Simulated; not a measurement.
# Li2GeP6: a trial structure relaxed, part 2 of 3

The task: take a trial cell of Li2GeP6 to zero force and stress.

DFT PBE, scalar-relativistic, plane waves, PAW.

### 3 Coarse relaxation

input.yaml reads:

```yaml
crystal:
  lattice:
    - [2.98781582, 1.72501627, 3.77410518]
    - [-2.98781582, 1.72501627, 3.77410518]
    - [0.0, -3.45003254, 3.77410518]
  atoms:
    - { symbol: Li, position: [0.3333, 0.3333, 0.3333] }
    - { symbol: Li, position: [0.6667, 0.6667, 0.6667] }
    - { symbol: Ge, position: [0.0, 0.0, 0.0] }
    - { symbol: P, position: [0.4157399, 0.14013048, 0.81313237] }
    - { symbol: P, position: [0.81313237, 0.4157399, 0.14013048] }
    - { symbol: P, position: [0.14013048, 0.81313237, 0.4157399] }
    - { symbol: P, position: [0.5842601, 0.85986952, 0.18686763] }
    - { symbol: P, position: [0.18686763, 0.5842601, 0.85986952] }
    - { symbol: P, position: [0.85986952, 0.18686763, 0.5842601] }
basis:
  ecutwfc: 420
kpoints:
  mp_grid: { grid: [6, 6, 6] }
hamiltonian:
  xc: pbe
scf:
  occupations: { method: gaussian, width: 0.1 }
  lower_state_search: "off"
output:
  forces: true
  stress: true
  eigenvalues: true
relax:
  adjacent_minimum: "off"
  f_tol: 0.04
  max_steps: 70
  cell: { stress_tol: 0.4 }
```

Launch:

```console
$ dft run input.yaml --threads 1 --pin off --max-ram 2560MiB --backend cpu --events-out ev --progress --plain --runs-dir out
```

Log:

```text
Warning: RAYON_NUM_THREADS=1 ignored (pool sized by the plan → 1); use --threads N
Engine: dft, x86_64-unknown-linux-gnu
Pseudopotentials: kind: paw
Pseudopotential: Li, paw, valence charge 3, recommended cutoff 420 eV (normal), Li.paw
Pseudopotential: Ge, paw, valence charge 14, recommended cutoff 420 eV (normal), Ge.paw
Pseudopotential: P, paw, valence charge 5, recommended cutoff 420 eV (normal), P.paw
Functional definition: PBE
  parameter kappa = 0.804
  parameter beta = 0.06672455060314922
  exchange = pbe_x(kappa = kappa, mu = beta*pi^2/3)
  correlation = pbe_c(beta = beta)
Crystal: 9 atoms, lattice volume = 116.711 Å³
Basis set: ecut = 420 eV, 2305 PW (Γ), exchange–correlation on 72×72×72 points (8 copies of the dense FFT grid, shifted against one another)
Bands: 34, of which v1, the nominal top of the filled ones, is band 25 counted from 1 (24 counted from 0)
Symmetry: 6 space group operations
Space group: R-3 (ITA 148), of the structure as read, at distance tolerance 4.9e-5 Å
k-points: 40 of 216
Non-local potential: Li, projectors of the file, l = 0: 3, l = 1: 2, l = 2: 1
Non-local potential: Ge, projectors of the file, l = 0: 2, l = 1: 2, l = 2: 3, l = 3: 1
Non-local potential: P, projectors of the file, l = 0: 2, l = 1: 2, l = 2: 2
PAW form: soft (Blöchl's): semilocal exchange-correlation on the pseudo side does not see the compensation charge
PAW one-centre angular grid: Li, 110 points (default); XC on 64 Gauss nodes
PAW one-centre angular grid: Ge, 590 points (default); XC on 64 Gauss nodes
PAW one-centre angular grid: P, 110 points (default); XC on 64 Gauss nodes
Initial density: superposition of atomic densities (neutral atoms: chi_scale 0, normalization atom), corrected by the library's trained network
Initial wavefunctions: pseudopotential atomic-orbital guess
Functional: x = pbe(κ = 0.804, μ = 0.2195149727645171), c = pbe(β = 0.06672455060314922)
SCF iter   1: F=—  HF=-9235.068112 eV  |F-HF|=—  |Δ(HF+E_count)|=         —  Δρ=4.34e-3  dr2=1.87e-2  ethr=1.77e-3  ⟨swp⟩=9.8  Hψ=7969  notcnv=0  defer=4
preconditioner: auto → Kerker (q_TF=auto, 2.369 Å⁻¹)  [metal: Δε(μ)=0.019 eV  Ē_g=9.675 eV  σ=0.100 eV  W_gap=0.10  n_scr=20 (ndim 8)  ℏωp=20.6 eV  f_vac=0.000  D(μ)=3.60/eV (n_scr^D=20)]
SCF iter   2: F=—  HF=-9235.063790 eV  |F-HF|=—  |Δ(HF+E_count)|=   4.32e-3  Δρ=2.53e-3  dr2=7.05e-3  ethr=3.74e-5  ⟨swp⟩=2.0  Hψ=2412  notcnv=0  defer=6
SCF iter   3: F=—  HF=-9235.063889 eV  |F-HF|=—  |Δ(HF+E_count)|=   9.89e-5  Δρ=1.13e-3  dr2=1.04e-3  ethr=1.41e-5  ⟨swp⟩=2.0  Hψ=2190  notcnv=0  defer=6
SCF iter   4: F=—  HF=-9235.062593 eV  |F-HF|=—  |Δ(HF+E_count)|=   1.30e-3  Δρ=3.64e-4  dr2=1.59e-4  ethr=2.08e-6  ⟨swp⟩=2.0  Hψ=2117  notcnv=0  defer=6
SCF iter   5: F=—  HF=-9235.062516 eV  |F-HF|=—  |Δ(HF+E_count)|=   7.67e-5  Δρ=8.96e-5  dr2=1.16e-5  ethr=3.18e-7  ⟨swp⟩=2.0  Hψ=2179  notcnv=0  defer=6
SCF iter   6: F=—  HF=-9235.062485 eV  |F-HF|=—  |Δ(HF+E_count)|=   3.11e-5  Δρ=2.12e-5  dr2=7.16e-7  ethr=2.33e-8  ⟨swp⟩=3.0  Hψ=2318  notcnv=0  defer=6
SCF iter   7: F=-9235.062485 eV  HF=-9235.062485 eV  |F-HF|=7.15e-8  |Δ(HF+E_count)|=   4.08e-8  Δρ=8.44e-6  dr2=6.92e-8  ethr=2.00e-10  ⟨swp⟩=11.2  Hψ=6692  notcnv=0
SCF 1 converged in 7 iterations: F = -9235.062485 eV  dr2 = 6.92e-8
relax step   1: F+E_penalty+E_count = -9235.06248505 eV  Δ(F+E_penalty+E_count) = +0.000e0 eV  max|allowed force component| = 1.138e0 eV/Å  Δτ_max = 0.0000 Å  P = +29.503 GPa  Ω = 116.711 Å³  (7 SCF iters, dr2 threshold 1.00e-7 eV, accepted)
Crystal: 9 atoms, lattice volume = 132.190 Å³
Basis set: ecut = 420 eV, 2581 PW (Γ), exchange–correlation on 72×72×72 points (8 copies of the dense FFT grid, shifted against one another)
Initial density: handed on by an earlier stage of this run
Initial wavefunctions: those handed on with the density
iter 1 solved again at ethr=1.24e-4 eV; its pass at ethr=3.10e-3 eV (dr2=6.20e-2 eV) is discarded
SCF iter   1: F=—  HF=-9237.119242 eV  |F-HF|=—  |Δ(HF+E_count)|=         —  Δρ=6.62e-3  dr2=6.27e-2  ethr=1.24e-4  ⟨swp⟩=2.0  Hψ=8313  notcnv=0
preconditioner: auto → Kerker (q_TF=auto, 2.320 Å⁻¹)  [metal: Δε(μ)=0.053 eV  Ē_g=9.089 eV  σ=0.100 eV  W_gap=0.29  n_scr=20 (ndim 8)  ℏωp=19.4 eV  f_vac=0.000  D(μ)=3.98/eV (n_scr^D=20)]
SCF iter   2: F=—  HF=-9237.111225 eV  |F-HF|=—  |Δ(HF+E_count)|=   8.02e-3  Δρ=4.00e-3  dr2=2.38e-2  ethr=1.24e-4  ⟨swp⟩=1.1  Hψ=1363  notcnv=0
SCF iter   3: F=—  HF=-9237.108201 eV  |F-HF|=—  |Δ(HF+E_count)|=   3.02e-3  Δρ=7.36e-4  dr2=7.57e-4  ethr=4.75e-5  ⟨swp⟩=2.9  Hψ=2296  notcnv=0
SCF iter   4: F=—  HF=-9237.107988 eV  |F-HF|=—  |Δ(HF+E_count)|=   2.12e-4  Δρ=3.89e-4  dr2=2.63e-4  ethr=1.51e-6  ⟨swp⟩=2.1  Hψ=2296  notcnv=0
SCF iter   5: F=—  HF=-9237.107996 eV  |F-HF|=—  |Δ(HF+E_count)|=   7.83e-6  Δρ=1.05e-4  dr2=2.38e-5  ethr=5.25e-7  ⟨swp⟩=2.5  Hψ=2371  notcnv=0
SCF iter   6: F=—  HF=-9237.107997 eV  |F-HF|=—  |Δ(HF+E_count)|=   8.07e-7  Δρ=2.05e-5  dr2=9.29e-7  ethr=4.77e-8  ⟨swp⟩=2.8  Hψ=2346  notcnv=0
SCF iter   7: F=-9237.107997 eV  HF=-9237.107997 eV  |F-HF|=4.98e-9  |Δ(HF+E_count)|=   2.01e-8  Δρ=4.36e-6  dr2=4.05e-8  ethr=1.80e-9  ⟨swp⟩=8.3  Hψ=6562  notcnv=0
SCF 2 converged in 7 iterations: F = -9237.107997 eV  dr2 = 4.05e-8
relax step   2: F+E_penalty+E_count = -9237.10799687 eV  Δ(F+E_penalty+E_count) = -2.046e0 eV  max|allowed force component| = 3.197e-1 eV/Å  Δτ_max = 0.0360 Å  P = +11.990 GPa  Ω = 132.190 Å³  energy of the carried Pulay correction = -3.154e-3 eV  (7 SCF iters, dr2 threshold 9.00e-7 eV, accepted)
Crystal: 9 atoms, lattice volume = 146.400 Å³
Basis set: ecut = 420 eV, 2857 PW (Γ), exchange–correlation on 72×72×72 points (8 copies of the dense FFT grid, shifted against one another)
iter 1 solved again at ethr=1.60e-4 eV; its pass at ethr=3.10e-3 eV (dr2=7.99e-2 eV) is discarded
SCF iter   1: F=—  HF=-9237.801941 eV  |F-HF|=—  |Δ(HF+E_count)|=         —  Δρ=5.58e-3  dr2=8.09e-2  ethr=1.60e-4  ⟨swp⟩=2.0  Hψ=8123  notcnv=0
preconditioner: auto → Kerker (q_TF=auto, 2.281 Å⁻¹)  [metal: Δε(μ)=0.027 eV  Ē_g=8.679 eV  σ=0.100 eV  W_gap=0.15  n_scr=20 (ndim 8)  ℏωp=18.4 eV  f_vac=0.000  D(μ)=3.33/eV (n_scr^D=20)]
SCF iter   2: F=—  HF=-9237.788528 eV  |F-HF|=—  |Δ(HF+E_count)|=   1.34e-2  Δρ=3.30e-3  dr2=3.11e-2  ethr=1.60e-4  ⟨swp⟩=1.0  Hψ=1361  notcnv=0
SCF iter   3: F=—  HF=-9237.782013 eV  |F-HF|=—  |Δ(HF+E_count)|=   6.52e-3  Δρ=7.81e-4  dr2=1.26e-3  ethr=6.22e-5  ⟨swp⟩=2.0  Hψ=1804  notcnv=0
SCF iter   4: F=—  HF=-9237.781729 eV  |F-HF|=—  |Δ(HF+E_count)|=   2.83e-4  Δρ=4.38e-4  dr2=4.51e-4  ethr=2.52e-6  ⟨swp⟩=2.0  Hψ=2302  notcnv=0
SCF iter   5: F=—  HF=-9237.781666 eV  |F-HF|=—  |Δ(HF+E_count)|=   6.35e-5  Δρ=1.08e-4  dr2=1.96e-5  ethr=9.01e-7  ⟨swp⟩=2.1  Hψ=2304  notcnv=0
SCF iter   6: F=—  HF=-9237.781668 eV  |F-HF|=—  |Δ(HF+E_count)|=   2.32e-6  Δρ=3.05e-5  dr2=1.35e-6  ethr=3.92e-8  ⟨swp⟩=2.0  Hψ=2374  notcnv=0
SCF iter   7: F=-9237.781668 eV  HF=-9237.781668 eV  |F-HF|=2.98e-8  |Δ(HF+E_count)|=   2.55e-7  Δρ=8.26e-6  dr2=1.19e-7  ethr=1.80e-9  ⟨swp⟩=9.2  Hψ=6469  notcnv=0
SCF 3 converged in 7 iterations: F = -9237.781668 eV  dr2 = 1.19e-7
relax step   3: F+E_penalty+E_count = -9237.78166825 eV  Δ(F+E_penalty+E_count) = -6.737e-1 eV  max|allowed force component| = 2.161e-1 eV/Å  Δτ_max = 0.0493 Å  P = +3.184 GPa  Ω = 146.400 Å³  energy of the carried Pulay correction = -5.725e-3 eV  (7 SCF iters, dr2 threshold 9.00e-7 eV, accepted)
[... from here on, the SCF cycles and remarks between the steps are left out ...]
relax step   4: F+E_penalty+E_count = -9237.97230188 eV  Δ(F+E_penalty+E_count) = -1.906e-1 eV  max|allowed force component| = 2.515e-1 eV/Å  Δτ_max = 0.0503 Å  P = -0.326 GPa  Ω = 154.410 Å³  energy of the carried Pulay correction = -7.057e-3 eV  (7 SCF iters, dr2 threshold 9.00e-7 eV, accepted)
relax step   5: F+E_penalty+E_count = -9238.06774565 eV  Δ(F+E_penalty+E_count) = -9.544e-2 eV  max|allowed force component| = 1.245e-1 eV/Å  Δτ_max = 0.1734 Å  P = -4.356 GPa  Ω = 164.340 Å³  energy of the carried Pulay correction = -8.606e-3 eV  (7 SCF iters, dr2 threshold 9.00e-7 eV, accepted)
relax step   6: F+E_penalty+E_count = -9238.17485278 eV  Δ(F+E_penalty+E_count) = -1.071e-1 eV  max|allowed force component| = 1.527e-1 eV/Å  Δτ_max = 0.0714 Å  P = -1.238 GPa  Ω = 157.151 Å³  energy of the carried Pulay correction = -7.496e-3 eV  (7 SCF iters, dr2 threshold 9.00e-7 eV, accepted)
relax step   7: F+E_penalty+E_count = -9238.27783749 eV  Δ(F+E_penalty+E_count) = -1.030e-1 eV  max|allowed force component| = 4.009e-1 eV/Å  Δτ_max = 0.0916 Å  P = -0.613 GPa  Ω = 154.902 Å³  energy of the carried Pulay correction = -7.137e-3 eV  (7 SCF iters, dr2 threshold 9.00e-7 eV, accepted)
relax step   8: F+E_penalty+E_count = -9238.36533266 eV  Δ(F+E_penalty+E_count) = -8.750e-2 eV  max|allowed force component| = 5.723e-1 eV/Å  Δτ_max = 0.0682 Å  P = +0.453 GPa  Ω = 150.435 Å³  energy of the carried Pulay correction = -6.406e-3 eV  (7 SCF iters, dr2 threshold 9.00e-7 eV, accepted)
relax step   9: F+E_penalty+E_count = -9238.60134978 eV  Δ(F+E_penalty+E_count) = -2.360e-1 eV  max|allowed force component| = 8.013e-1 eV/Å  Δτ_max = 0.1947 Å  P = +4.931 GPa  Ω = 140.998 Å³  energy of the carried Pulay correction = -4.780e-3 eV  (7 SCF iters, dr2 threshold 9.00e-7 eV, accepted)
relax step  10: F+E_penalty+E_count = -9238.88750900 eV  Δ(F+E_penalty+E_count) = -2.862e-1 eV  max|allowed force component| = 5.019e-1 eV/Å  Δτ_max = 0.1933 Å  P = +6.730 GPa  Ω = 139.902 Å³  energy of the carried Pulay correction = -4.584e-3 eV  (7 SCF iters, dr2 threshold 9.00e-7 eV, accepted)
relax step  11: F+E_penalty+E_count = -9239.33272460 eV  Δ(F+E_penalty+E_count) = -4.452e-1 eV  max|allowed force component| = 4.366e-1 eV/Å  Δτ_max = 0.1948 Å  P = +0.742 GPa  Ω = 152.898 Å³  energy of the carried Pulay correction = -6.812e-3 eV  (7 SCF iters, dr2 threshold 9.00e-7 eV, accepted)
relax step  12: F+E_penalty+E_count = -9239.26992345 eV  Δ(F+E_penalty+E_count) = +6.280e-2 eV  max|allowed force component| = 1.010e0 eV/Å  Δτ_max = 0.1940 Å  P = +3.120 GPa  Ω = 161.216 Å³  energy of the carried Pulay correction = -8.130e-3 eV  (7 SCF iters, dr2 threshold 9.00e-7 eV, rejected (line search))
relax step  13: F+E_penalty+E_count = -9239.49117201 eV  Δ(F+E_penalty+E_count) = -1.584e-1 eV  max|allowed force component| = 1.697e-1 eV/Å  Δτ_max = 0.0953 Å  P = +0.033 GPa  Ω = 158.916 Å³  energy of the carried Pulay correction = -7.773e-3 eV  (9 SCF iters, accepted)
relax step  14: F+E_penalty+E_count = -9239.52918799 eV  Δ(F+E_penalty+E_count) = -3.802e-2 eV  max|allowed force component| = 9.118e-2 eV/Å  Δτ_max = 0.0974 Å  P = -0.116 GPa  Ω = 161.905 Å³  energy of the carried Pulay correction = -8.236e-3 eV  (6 SCF iters, dr2 threshold 9.00e-7 eV, accepted)
relax step  15: F+E_penalty+E_count = -9239.53620765 eV  Δ(F+E_penalty+E_count) = -7.020e-3 eV  max|allowed force component| = 3.688e-2 eV/Å  Δτ_max = 0.0550 Å  P = -0.081 GPa  Ω = 162.280 Å³  energy of the carried Pulay correction = -8.293e-3 eV  (7 SCF iters, dr2 threshold 5.20e-7 eV, accepted)
relax step  16: F+E_penalty+E_count = -9239.66901303 eV  Δ(F+E_penalty+E_count) = -1.328e-1 eV  max|allowed force component| = 4.043e-2 eV/Å  Δτ_max = 0.0000 Å  P = +1.013 GPa  Ω = 162.280 Å³  stress off target by 1.37e0 GPa  SCF on the basis re-selected at this cell (its energy is not comparable with the rows above)  (7 SCF iters)
relax step  17: F+E_penalty+E_count = -9239.68555131 eV  Δ(F+E_penalty+E_count) = -1.654e-2 eV  max|allowed force component| = 1.976e-2 eV/Å  Δτ_max = 0.0496 Å  P = +0.165 GPa  Ω = 165.090 Å³  energy of the carried Pulay correction = -4.000e-4 eV  (5 SCF iters, dr2 threshold 9.00e-7 eV, accepted)
iter 1 solved again at ethr=7.72e-7 eV; its pass at ethr=3.10e-3 eV (dr2=3.86e-4 eV) is discarded
SCF iter   1: F=—  HF=-9239.683747 eV  |F-HF|=—  |Δ(HF+E_count)|=         —  Δρ=2.96e-4  dr2=3.45e-6  ethr=7.72e-7  ⟨swp⟩=4.0  Hψ=11089  notcnv=0
preconditioner: auto → Resta (q_TF=auto, 2.236 Å⁻¹)  ε∞=5.0  [insulator: Δε(μ)=0.109 eV  Ē_g=8.717 eV  σ=0.100 eV  W_gap=0.54  n_scr=26 (ndim 8)  ℏωp=17.3 eV  f_vac=0.000  D(μ)=1.04/eV (n_scr^D=0)  ε∞_Penn≈5.0]
SCF iter   2: F=—  HF=-9239.685417 eV  |F-HF|=—  |Δ(HF+E_count)|=   1.67e-3  Δρ=1.50e-4  dr2=9.50e-7  ethr=6.90e-9  ⟨swp⟩=3.0  Hψ=2584  notcnv=0
SCF iter   3: F=—  HF=-9239.685943 eV  |F-HF|=—  |Δ(HF+E_count)|=   5.26e-4  Δρ=2.50e-5  dr2=8.41e-8  ethr=1.90e-9  ⟨swp⟩=2.0  Hψ=2316  notcnv=0
SCF iter   4: F=—  HF=-9239.685957 eV  |F-HF|=—  |Δ(HF+E_count)|=   1.43e-5  Δρ=2.51e-6  dr2=9.31e-9  ethr=1.68e-10  ⟨swp⟩=2.0  Hψ=2320  notcnv=0
SCF iter   5: F=-9239.685957 eV  HF=-9239.685957 eV  |F-HF|=4.47e-9  |Δ(HF+E_count)|=   6.01e-8  Δρ=8.65e-7  dr2=1.61e-9  ethr=1.15e-11  ⟨swp⟩=8.4  Hψ=5927  notcnv=0
SCF 18 converged in 5 iterations: F = -9239.685957 eV  dr2 = 1.61e-9
relax step  18: F+E_penalty+E_count = -9239.68595723 eV  Δ(F+E_penalty+E_count) = -4.059e-4 eV  max|allowed force component| = 1.979e-2 eV/Å  Δτ_max = 0.0000 Å  P = +0.165 GPa  Ω = 165.090 Å³  stress off target by 2.25e-1 GPa  SCF on the basis re-selected at this cell (its energy is not comparable with the rows above)  (5 SCF iters)
basis re-selected at this cell: Δ(F+E_penalty+E_count) = -4.059e-4 eV, ΔP = -0.000 GPa vs the last step (what re-selecting the basis moved, of the pressure what is left beyond the Pulay correction that the steps carried, after the strain that the cell walked since its last selection, with what the two solves' SCF thresholds leave and, on support functions, any second-order correction that the steps lacked; it is no measure of the basis error at this ecutwfc). This SCF's stress stands 2.25e-1 GPa from its target on what of the cell is left free (relax.cell.stress_tol is 4.00e-1 GPa) and its largest allowed force component is 1.98e-2 eV/Å (relax.f_tol is 4.00e-2 eV/Å): within both
SCF converged after 5 iterations
Free energy (F): -9239.685957 eV
Harris-Foulkes:  -9239.685957 eV  (|F-HF|=4.47e-9)
Internal energy: -9239.680741 eV  (E = F + TS)
E sigma→0 (E₀):  -9239.683349 eV
Entropy (-TS):   -0.005216 eV (-0.580 meV/atom)
Fermi energy:    6.708874 eV
--- Per-component energies (eV) ---
  E_band       = -318.273855
  E_kinetic    = 574.880110
  E_local      = -3487.890682  (includes V_loc(G=0)·N_el)
  E_nonlocal   = 552.160624
  E_hartree    = 1438.250754
  E_xc         = -465.484612
  E_vxc        = -456.096875  (∫ρ·V_xc dr)
  E_paw        = -5474.820285  (= ΣΔE_a)
  E_vpaw       = -377.829471  (= ΣTr[D̂ρ^β])
  E_aug_tail   = 0.000362  (compensation charges beyond the density's cutoff)
  E_ewald      = -2376.777011
  E_smearing   = -0.005216  (= −TS)
  E_closure    = 0.000000  (closes the sum)
  Σ components = -9239.685957   (vs F -9239.685957, Δ=0.00e0)
--- Forces (eV/Å), atoms counted from 1 ---
  atom   1  Li    -0.00000000    -0.00000000     0.00721517
  atom   2  Li     0.00000000    -0.00000000    -0.00721517
  atom   3  Ge     0.00000000     0.00000000     0.00000000
  atom   4  P     -0.00960461    -0.01730080    -0.00698932
  atom   5  P      0.01978523     0.00033257    -0.00698932
  atom   6  P     -0.01018063     0.01696823    -0.00698932
  atom   7  P      0.00960461     0.01730080     0.00698932
  atom   8  P     -0.01978523    -0.00033257     0.00698932
  atom   9  P      0.01018063    -0.01696823     0.00698932
  max |Σ_I F_I| component: 5.72e-17 eV/Å
--- Stress (GPa, compression-positive) ---
        0.225479      -0.000000       0.000000
        0.000000       0.225479       0.000000
        0.000000       0.000000       0.044241
  P = ⅓ Tr σ = 0.1651 GPa (1.651 kbar)
--- Band table (eV; the first three rows and the last of 40) ---
  k-point 0: bands = ["-39.7134", "-39.7131", "-18.2267", "-18.2267", "-18.2243", "-18.1911", "-18.1911", "-7.6991", "-5.5146", "-5.5146", "-3.0765", "-3.0765", "-2.3392", "-1.4882", "1.3833", "2.5459", "3.0277", "3.0277", "3.1262", "3.1262", "3.1928", "5.0696", "5.0696", "5.1255", "5.1255", "7.0850", "7.0850", "7.1610", "8.4148", "9.4548", "9.7350", "9.7350", "9.8437", "11.2895"]
  k-point 1: bands = ["-39.7134", "-39.7132", "-18.2267", "-18.2267", "-18.2243", "-18.1911", "-18.1911", "-7.6074", "-5.7357", "-5.5221", "-3.2144", "-3.0032", "-2.2894", "-0.9877", "1.1666", "2.1848", "2.4427", "2.9317", "3.0851", "3.6255", "3.7831", "4.6002", "4.9059", "5.0034", "5.1717", "6.9229", "7.6072", "7.8987", "8.6026", "9.3210", "9.9738", "10.0596", "10.3424", "10.8136"]
  k-point 2: bands = ["-39.7134", "-39.7132", "-18.2268", "-18.2266", "-18.2243", "-18.1911", "-18.1911", "-7.3500", "-6.2218", "-5.5363", "-3.3862", "-2.8435", "-2.1615", "0.0679", "0.7393", "1.8443", "2.1002", "2.5512", "2.9062", "3.6587", "3.8361", "4.0431", "4.7780", "5.3459", "5.8087", "7.3076", "7.8652", "8.8004", "9.0166", "9.4245", "9.8239", "10.2125", "11.0024", "11.1592"]
  k-point 39: bands = ["-39.7134", "-39.7132", "-18.2266", "-18.2266", "-18.2243", "-18.1911", "-18.1911", "-7.2375", "-5.6117", "-5.6117", "-3.7738", "-3.3978", "-3.3978", "0.0203", "0.6174", "1.5711", "3.3964", "3.3964", "3.8513", "4.6961", "4.6961", "5.3933", "5.3933", "6.0069", "6.1986", "6.1986", "6.8596", "6.8596", "9.2642", "9.4223", "9.4910", "9.4910", "10.1028", "10.1028"]
--- Relaxed structure (16 steps of the walk, 15 accepted, 2 SCFs on fresh bases) ---
  F+E_penalty+E_count = -9239.68595723 eV   max|allowed force component| = 1.979e-2 eV/Å   (the final SCF, on the basis selected at the relaxed cell)
  cell:  # Å, volume = 165.0899 Å³
    - [3.5258474144586986, 2.0356489538592757, 3.8335651917205693]
    - [-3.5258474144586986, 2.0356489538592757, 3.8335651917205693]
    - [5.188672109209353e-17, -4.071297907718551, 3.8335651917205693]
  atoms:
    - { symbol: Li, position: [0.31693023053962033, 0.31693023053962033, 0.31693023053962033] }
    - { symbol: Li, position: [0.6830697694603798, 0.6830697694603798, 0.6830697694603798] }
    - { symbol: Ge, position: [-3.5910863923338814e-19, -6.363044378628355e-19, -4.111679695721302e-18] }
    - { symbol: P, position: [0.3216187020452723, 0.3096037672607313, 0.8462682557711918] }
    - { symbol: P, position: [0.8462682557711918, 0.32161870204527226, 0.3096037672607314] }
    - { symbol: P, position: [0.3096037672607314, 0.8462682557711918, 0.3216187020452724] }
    - { symbol: P, position: [0.6783812979547275, 0.6903962327392685, 0.15373174422880825] }
    - { symbol: P, position: [0.15373174422880814, 0.6783812979547277, 0.6903962327392685] }
    - { symbol: P, position: [0.6903962327392685, 0.1537317442288082, 0.6783812979547276] }
```

Wall time 9.9 min (1 thread of Intel Xeon at 2.50GHz (Skylake/Cascade Lake), shared host); peak memory 0.54 GiB.

Step by step:

```csv
step,energy from step 1 (eV/cell),largest force component (eV/Å),pressure (GPa),volume (Å³)
1,0.0000,1.1383,29.50,116.71
2,-2.0455,0.3197,11.99,132.19
3,-2.7192,0.2161,3.18,146.40
4,-2.9098,0.2515,-0.33,154.41
5,-3.0053,0.1245,-4.36,164.34
6,-3.1124,0.1527,-1.24,157.15
7,-3.2154,0.4009,-0.61,154.90
8,-3.3028,0.5723,0.45,150.43
9,-3.5389,0.8013,4.93,141.00
10,-3.8250,0.5019,6.73,139.90
11,-4.2702,0.4366,0.74,152.90
12,-4.2074,1.0098,3.12,161.22
13,-4.4287,0.1697,0.03,158.92
14,-4.4667,0.0912,-0.12,161.91
15,-4.4737,0.0369,-0.08,162.28
16,-4.6065,0.0404,1.01,162.28
17,-4.6231,0.0198,0.17,165.09
18,-4.6235,0.0198,0.17,165.09
```

Step 1 is the start. Steps 16, 18 each repeat the geometry before them on a plane-wave basis chosen anew, so the energy can jump there without any move. Step 12 was tried and not accepted.

Lengths and angles in the start's conventional setting:

|  | before | after | change |
| --- | --- | --- | --- |
| a (Å) | 5.976 | 7.052 | +18.0 % |
| b (Å) | 5.976 | 7.052 | +18.0 % |
| c (Å) | 11.322 | 11.501 | +1.6 % |
| volume (Å³/atom) | 12.97 | 18.34 | +41.5 % |
| shortest distance (Å) | 2.230 | 2.168 | -2.8 % |
| space group (0.01 Å) | R-3 | R-3 | same |

Forces and stress were held to the start's 6 operations: a distortion of lower symmetry was not tested.

(Part 2 of 3 ends here.)
